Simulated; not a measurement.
**SrMg: further runs on a relaxed guess**

This session takes a relaxed cell of SrMg and sets out to compute bands, density of states and charges, tighten the relaxation and compute its phonons.

Computed with an electronic-structure code (DFT PBE, scalar-relativistic, plane waves, PAW, unless a step's input says otherwise).

2 further runs of the same task are left out: 1 that didn't finish, 1 set aside as unsound or not needed.

## 1. Starting point

The structure is cubic, space group Fd-3m (No. 227). Conventional cell: a = 8.193 Å, b = 8.193 Å, c = 8.193 Å, α = 90.00°, β = 90.00°, γ = 90.00°. Sr (site symmetry -43m) is surrounded by 4 Sr at 3.55 Å and 4 Mg at 3.55 Å. Around Mg (site symmetry -43m) lie 4 Sr at 3.55 Å and 4 Mg at 3.55 Å.

As a file:

```cif
data_structure
_symmetry_space_group_name_H-M 'P 1'
_symmetry_Int_Tables_number 1
_cell_length_a 5.7936
_cell_length_b 5.7936
_cell_length_c 5.7936
_cell_angle_alpha 60.000
_cell_angle_beta 60.000
_cell_angle_gamma 60.000
_cell_volume 137.51
loop_
_atom_site_label
_atom_site_type_symbol
_atom_site_fract_x
_atom_site_fract_y
_atom_site_fract_z
_atom_site_occupancy
Sr1 Sr 0.50000 0.50000 0.50000 1
Sr2 Sr 0.75000 0.75000 0.75000 1
Mg1 Mg 0.00000 0.00000 0.00000 1
Mg2 Mg 0.25000 0.25000 0.25000 1
```

It is the end of an earlier relaxation with the same method, from a database cell with other species swapped in; it is a trial structure. At a tolerance of 0.05 Å it has space group Fd-3m (No. 227); it has 34.38 Å³/atom, an uncorrected energy of +0.03 eV/atom over the elements.

## 2. Static run: bands, density of states and charges

input.yaml reads:

```yaml
crystal:
  lattice:
    - [0.0, 4.0967059682, 4.0967059682]
    - [4.0967059682, 0.0, 4.0967059682]
    - [4.0967059682, 4.0967059682, 0.0]
  atoms:
    - { symbol: Sr, position: [0.5, 0.5, 0.5] }
    - { symbol: Sr, position: [0.75, 0.75, 0.75] }
    - { symbol: Mg, position: [0.0, 0.0, 0.0] }
    - { symbol: Mg, position: [0.25, 0.25, 0.25] }
basis:
  ecutwfc: 420
kpoints:
  mp_grid: { grid: [10, 10, 10] }
  band_path:
    path:
      - [[0.0, 0.0, 0.0], [0.5, 0.0, 0.5], [0.625, 0.25, 0.625]]
      - [[0.375, 0.375, 0.75], [0.0, 0.0, 0.0], [0.5, 0.5, 0.5], [0.5, 0.25, 0.75], [0.5, 0.0, 0.5]]
    npoints: 14
hamiltonian:
  xc: pbe
scf:
  occupations: { method: gaussian, width: 0.1 }
  n_extra_bands: 10
output:
  forces: true
  stress: true
  eigenvalues: true
  populations: true
  dos: { projected: true, de: 0.02, nscf_kmesh: { grid: [12, 12, 12] } }
  bader: true
  write_density: true
  write_potential: true
  elf: true
  volumetric_format: npy
```

On the command line:

```bash
$ dft run input.yaml --threads 1 --pin off --max-ram 2048MiB --backend cpu --events-out ev --progress --plain --runs-dir out
```

Log:

```text
Warning: RAYON_NUM_THREADS=1 ignored (pool sized by the plan → 1); use --threads N
scf.n_extra_bands = 10 over 20 filled bands (N_el = 40.0): the run solves 30 bands
Engine: dft, aarch64-unknown-linux-gnu
Pseudopotentials: kind: paw
Pseudopotential: Sr, paw, valence charge 10, recommended cutoff 420 eV (normal), Sr.paw
Pseudopotential: Mg, paw, valence charge 10, recommended cutoff 420 eV (normal), Mg.paw
Functional definition: PBE
  parameter kappa = 0.804
  parameter beta = 0.06672455060314922
  exchange = pbe_x(kappa = kappa, mu = beta*pi^2/3)
  correlation = pbe_c(beta = beta)
Crystal: 4 atoms, lattice volume = 137.510 Å³
Basis set: ecut = 420 eV, 2733 PW (Γ), exchange–correlation on 80×80×80 points (8 copies of the dense FFT grid, shifted against one another)
Bands: 30, of which v1, the nominal top of the filled ones, is band 20 counted from 1 (19 counted from 0)
Symmetry: 48 space group operations
Space group: Fd-3m (ITA 227), of the structure as read, at distance tolerance 5.2e-5 Å
k-points: 47 of 1000
Non-local potential: Sr, projectors of the file, l = 0: 3, l = 1: 2, l = 2: 2
Non-local potential: Mg, projectors of the file, l = 0: 3, l = 1: 2, l = 2: 1
PAW form: soft (Blöchl's): semilocal exchange-correlation on the pseudo side does not see the compensation charge
PAW one-centre angular grid: Sr, 110 points (default); XC on 64 Gauss nodes
PAW one-centre angular grid: Mg, 110 points (default); XC on 64 Gauss nodes
Initial density: superposition of atomic densities (neutral atoms: chi_scale 0, normalization atom), corrected by the library's trained network
Initial wavefunctions: pseudopotential atomic-orbital guess
Functional: x = pbe(κ = 0.804, μ = 0.2195149727645171), c = pbe(β = 0.06672455060314922)
SCF iter   1: F=—  HF=-10935.916723 eV  |F-HF|=—  |Δ(HF+E_count)|=         —  Δρ=1.38e-3  dr2=9.71e-3  ethr=1.77e-3  ⟨swp⟩=9.4  Hψ=8206  notcnv=0  defer=2
preconditioner: auto → Kerker (q_TF=auto, 2.221 Å⁻¹)  [metal: Δε(μ)=0.046 eV  Ē_g=4.358 eV  σ=0.100 eV  W_gap=0.25  n_scr=26 (ndim 8)  ℏωp=9.0 eV  f_vac=0.000  D(μ)=1.74/eV (n_scr^D=8)]
SCF iter   2: F=—  HF=-10935.916683 eV  |F-HF|=—  |Δ(HF+E_count)|=   4.01e-5  Δρ=7.96e-4  dr2=3.49e-3  ethr=2.43e-5  ⟨swp⟩=2.6  Hψ=2688  notcnv=0  defer=3
SCF iter   3: F=—  HF=-10935.915893 eV  |F-HF|=—  |Δ(HF+E_count)|=   7.91e-4  Δρ=3.53e-4  dr2=4.79e-4  ethr=8.73e-6  ⟨swp⟩=2.0  Hψ=1419  notcnv=0  defer=3
SCF iter   4: F=—  HF=-10935.915725 eV  |F-HF|=—  |Δ(HF+E_count)|=   1.68e-4  Δρ=1.53e-4  dr2=4.07e-5  ethr=1.20e-6  ⟨swp⟩=2.0  Hψ=1450  notcnv=0  defer=3
SCF iter   5: F=—  HF=-10935.915725 eV  |F-HF|=—  |Δ(HF+E_count)|=   3.81e-7  Δρ=3.04e-5  dr2=8.04e-7  ethr=1.02e-7  ⟨swp⟩=2.1  Hψ=1485  notcnv=0  defer=3
SCF iter   6: F=-10935.915725 eV  HF=-10935.915725 eV  |F-HF|=8.14e-9  |Δ(HF+E_count)|=   2.64e-7  Δρ=6.13e-6  dr2=6.28e-8  ethr=2.50e-10  ⟨swp⟩=16.0  Hψ=12126  notcnv=0
SCF 1 converged in 6 iterations: F = -10935.915725 eV  dr2 = 6.28e-8
NSCF: frozen V_eff on 86 k-points
NSCF: frozen V_eff on 72 k-points
SCF converged after 6 iterations
Free energy (F): -10935.915725 eV
Harris-Foulkes:  -10935.915725 eV  (|F-HF|=8.14e-9)
Internal energy: -10935.906531 eV  (E = F + TS)
E sigma→0 (E₀):  -10935.911128 eV
Entropy (-TS):   -0.009194 eV (-2.298 meV/atom)
Fermi energy:    5.954489 eV
--- Per-component energies (eV) ---
  E_band       = -954.649995
  E_kinetic    = 636.172554
  E_local      = -4814.023931  (includes V_loc(G=0)·N_el)
  E_nonlocal   = 595.957861
  E_hartree    = 1579.928586
  E_xc         = -400.741601
  E_vxc        = -393.830226  (∫ρ·V_xc dr)
  E_paw        = -5974.867914  (= ΣΔE_a)
  E_vpaw       = -138.785335  (= ΣTr[D̂ρ^β])
  E_aug_tail   = -0.000007  (compensation charges beyond the density's cutoff)
  E_ewald      = -2558.332079
  E_smearing   = -0.009194  (= −TS)
  E_closure    = 0.000000  (closes the sum)
  Σ components = -10935.915725   (vs F -10935.915725, Δ=0.00e0)
--- Forces (eV/Å), atoms counted from 1 ---
  atom   1  Sr    -0.00000000    -0.00000000     0.00000000
  atom   2  Sr    -0.00000000    -0.00000000    -0.00000000
  atom   3  Mg    -0.00000000    -0.00000000     0.00000000
  atom   4  Mg    -0.00000000    -0.00000000     0.00000000
  max |Σ_I F_I| component: 6.01e-17 eV/Å
--- Stress (GPa, compression-positive) ---
        0.009260       0.000000      -0.000000
        0.000000       0.009260       0.000000
       -0.000000      -0.000000       0.009260
  P = ⅓ Tr σ = 0.0093 GPa (0.093 kbar)
--- Band table (eV; the first three rows and the last of 47) ---
  k-point 0: bands = ["-69.9384", "-69.9380", "-36.6928", "-36.6928", "-36.6928", "-36.6903", "-36.6903", "-36.6903", "-30.2826", "-30.1858", "-12.4202", "-12.4202", "-12.4202", "-12.1337", "-12.1337", "-12.1337", "1.0520", "6.3175", "6.3175", "6.3175", "6.6284", "6.6284", "6.7963", "6.7963", "6.7963", "7.9732", "9.6466", "10.1350", "10.1350", "10.1350"]
  k-point 1: bands = ["-69.9384", "-69.9380", "-36.6928", "-36.6928", "-36.6928", "-36.6903", "-36.6903", "-36.6903", "-30.2808", "-30.1876", "-12.4239", "-12.4239", "-12.4205", "-12.1345", "-12.1300", "-12.1300", "1.1325", "5.9134", "6.1022", "6.1022", "6.7138", "6.8030", "6.8030", "6.9209", "6.9209", "8.2817", "9.8532", "10.1693", "10.1693", "10.2165"]
  k-point 2: bands = ["-69.9384", "-69.9381", "-36.6929", "-36.6929", "-36.6927", "-36.6904", "-36.6902", "-36.6902", "-30.2758", "-30.1926", "-12.4332", "-12.4332", "-12.4216", "-12.1364", "-12.1206", "-12.1206", "1.3684", "5.1541", "5.8430", "5.8430", "6.5549", "6.9364", "6.9364", "7.2689", "7.2689", "8.7463", "9.8424", "10.2945", "10.2945", "10.6377"]
  k-point 46: bands = ["-69.9382", "-69.9382", "-36.6932", "-36.6932", "-36.6916", "-36.6916", "-36.6899", "-36.6899", "-30.2343", "-30.2343", "-12.4923", "-12.4923", "-12.2816", "-12.2816", "-12.0640", "-12.0640", "3.3062", "3.3062", "4.7390", "4.7390", "6.7102", "6.7102", "7.8405", "7.8405", "8.3356", "8.3356", "9.6675", "9.6675", "10.0096", "10.0096"]
--- Löwdin populations: 4 sites ---
  site symbol       q [e]
     0     Sr      9.1751
     1     Sr      9.1751
     2     Mg      9.5157
     3     Mg      9.5157
  spilling = 0.065457 (of n_electrons = 40.000000)
--- Bader charges: 4 sites ---
  site symbol  charge [e]  shift [e]
     0     Sr      0.8692     0.0000
     1     Sr      0.8692     0.0000
     2     Mg     -0.8692     0.0000
     3     Mg     -0.8692     0.0000
  estimated error of the sums over rays = 3.0e-4 e
```

Run time: 45 s. Hardware: 1 thread of Arm Neoverse V2, shared host; peak memory 0.55 GiB.

Per atom:

| atom | Löwdin electrons | Bader charge (e) | Bader volume (Å³) |
| --- | --- | --- | --- |
| Sr1 | 9.18 | +0.87 | 27.7 |
| Sr2 | 9.18 | +0.87 | 27.7 |
| Mg3 | 9.52 | -0.87 | 41.1 |
| Mg4 | 9.52 | -0.87 | 41.1 |

The Löwdin counts miss 2.62 of the 40 electrons, which the atomic orbitals do not span, so they are no charges.

bands.tsv at the labelled points (eV, zero at the Fermi level; the bands nearest the Fermi level):

```tsv
point	band 17	band 18	band 19	band 20	band 21	band 22	band 23	band 24
Γ	-4.90	0.36	0.36	0.36	0.67	0.67	0.84	0.84
X	-2.77	-2.77	-0.48	-0.48	-0.11	-0.11	1.97	1.97
U	-2.83	-2.53	-1.58	-0.28	-0.10	1.22	1.88	1.89
K	-2.83	-2.53	-1.58	-0.28	-0.10	1.22	1.88	1.89
Γ	-4.90	0.36	0.36	0.36	0.67	0.67	0.84	0.84
L	-3.30	-2.86	-0.46	-0.46	1.06	1.27	1.35	1.35
W	-2.63	-2.63	-1.26	-1.26	0.82	0.82	1.87	1.87
X	-2.77	-2.77	-0.48	-0.48	-0.11	-0.11	1.97	1.97
```

Counts of states by energy window (eV from the Fermi level), total and by projection:

| from | to | total | Sr 5s | Mg 3s |
| --- | --- | --- | --- | --- |
| -4 | -3 | 1.28 | 0.34 | 0.89 |
| -3 | -2 | 1.54 | 0.34 | 1.05 |
| -2 | -1 | 1.70 | 0.73 | 0.58 |
| -1 | 0 | 3.00 | 0.67 | 0.26 |
| 0 | 1 | 2.85 | 0.71 | 0.13 |
| 1 | 2 | 6.52 | 0.13 | 0.12 |
| 2 | 3 | 2.58 | 0.13 | 0.31 |

The solved bands begin to run out at 3.9 eV, so nothing above is shown.

Below -4 eV lie 32 or so more states.

Axes a, b and c in the maps are those of this run's conventional cell (a, b, c = 8.193, 8.193, 8.193 Å).

Density in a lattice plane of the grid's cell (edges 8.19 and 8.19 Å, at 0.000 of the third edge), which holds Sr and Mg.

Values in e/Å³, 12 rows by 12 columns:
```
 1.13  0.13  0.08  0.06  0.08  0.71  1.94  0.71  0.08  0.06  0.08  0.14
 0.08  0.08  0.07  0.06  0.06  0.08  0.12  0.08  0.06  0.06  0.07  0.08
 0.06  0.06  0.06  0.06  0.06  0.06  0.06  0.06  0.06  0.06  0.06  0.06
 0.12  0.08  0.06  0.06  0.07  0.08  0.08  0.08  0.07  0.06  0.06  0.08
 1.94  0.71  0.08  0.06  0.08  0.13  1.13  0.14  0.08  0.06  0.08  0.71
 1.13  1.94  0.12  0.06  0.08  1.13 31.42  1.13  0.08  0.06  0.12  1.94
 1.94  0.71  0.08  0.06  0.08  0.14  1.13  0.13  0.08  0.06  0.08  0.71
 0.12  0.08  0.06  0.06  0.07  0.08  0.08  0.08  0.07  0.06  0.06  0.08
 0.06  0.06  0.06  0.06  0.06  0.06  0.06  0.06  0.06  0.06  0.06  0.06
 0.08  0.08  0.07  0.06  0.06  0.08  0.12  0.08  0.06  0.06  0.07  0.08
 1.13  0.14  0.08  0.06  0.08  0.71  1.94  0.71  0.08  0.06  0.08  0.13
31.42  1.13  0.08  0.06  0.12  1.94  1.13  1.94  0.12  0.06  0.08  1.13
```
Columns run along the first of these edges and rows up along the second, over one cell in 12 and 12 even steps from the bottom left corner. Atoms in the plane (fractional): Sr at (0.00, 0.50), Sr at (0.50, 0.00), Mg at (0.00, 0.00), Mg at (0.50, 0.50).

ELF in the same plane.

Values, 12 rows by 12 columns:
```
0.26 0.07 0.60 0.48 0.08 0.71 0.84 0.71 0.08 0.48 0.60 0.07
0.50 0.60 0.59 0.49 0.26 0.08 0.12 0.08 0.26 0.49 0.59 0.60
0.45 0.48 0.49 0.46 0.49 0.48 0.44 0.48 0.49 0.46 0.49 0.48
0.12 0.08 0.26 0.49 0.59 0.60 0.50 0.60 0.59 0.49 0.26 0.08
0.84 0.71 0.08 0.48 0.60 0.07 0.26 0.07 0.60 0.48 0.08 0.71
0.00 0.84 0.12 0.45 0.50 0.26 0.19 0.26 0.50 0.44 0.12 0.84
0.84 0.71 0.08 0.48 0.60 0.07 0.26 0.07 0.60 0.48 0.08 0.71
0.12 0.08 0.26 0.49 0.59 0.60 0.50 0.60 0.59 0.49 0.26 0.08
0.44 0.48 0.49 0.46 0.49 0.48 0.45 0.48 0.49 0.46 0.49 0.48
0.50 0.60 0.59 0.49 0.26 0.08 0.12 0.08 0.26 0.49 0.59 0.60
0.26 0.07 0.60 0.48 0.08 0.71 0.84 0.71 0.08 0.48 0.60 0.07
0.19 0.26 0.50 0.44 0.12 0.84 0.00 0.84 0.12 0.45 0.50 0.26
```
Columns run along the first of these edges and rows up along the second, over one cell in 12 and 12 even steps from the bottom left corner. Atoms in the plane (fractional): Sr at (0.00, 0.50), Sr at (0.50, 0.00), Mg at (0.00, 0.00), Mg at (0.50, 0.50).

Both are smooth fields of the valence electrons: close to the nuclei they are not physical.

Outside the cores ELF peaks at 0.72 between the atoms, 1.8 Å from Mg.

(Continued in part 2 of 3.)
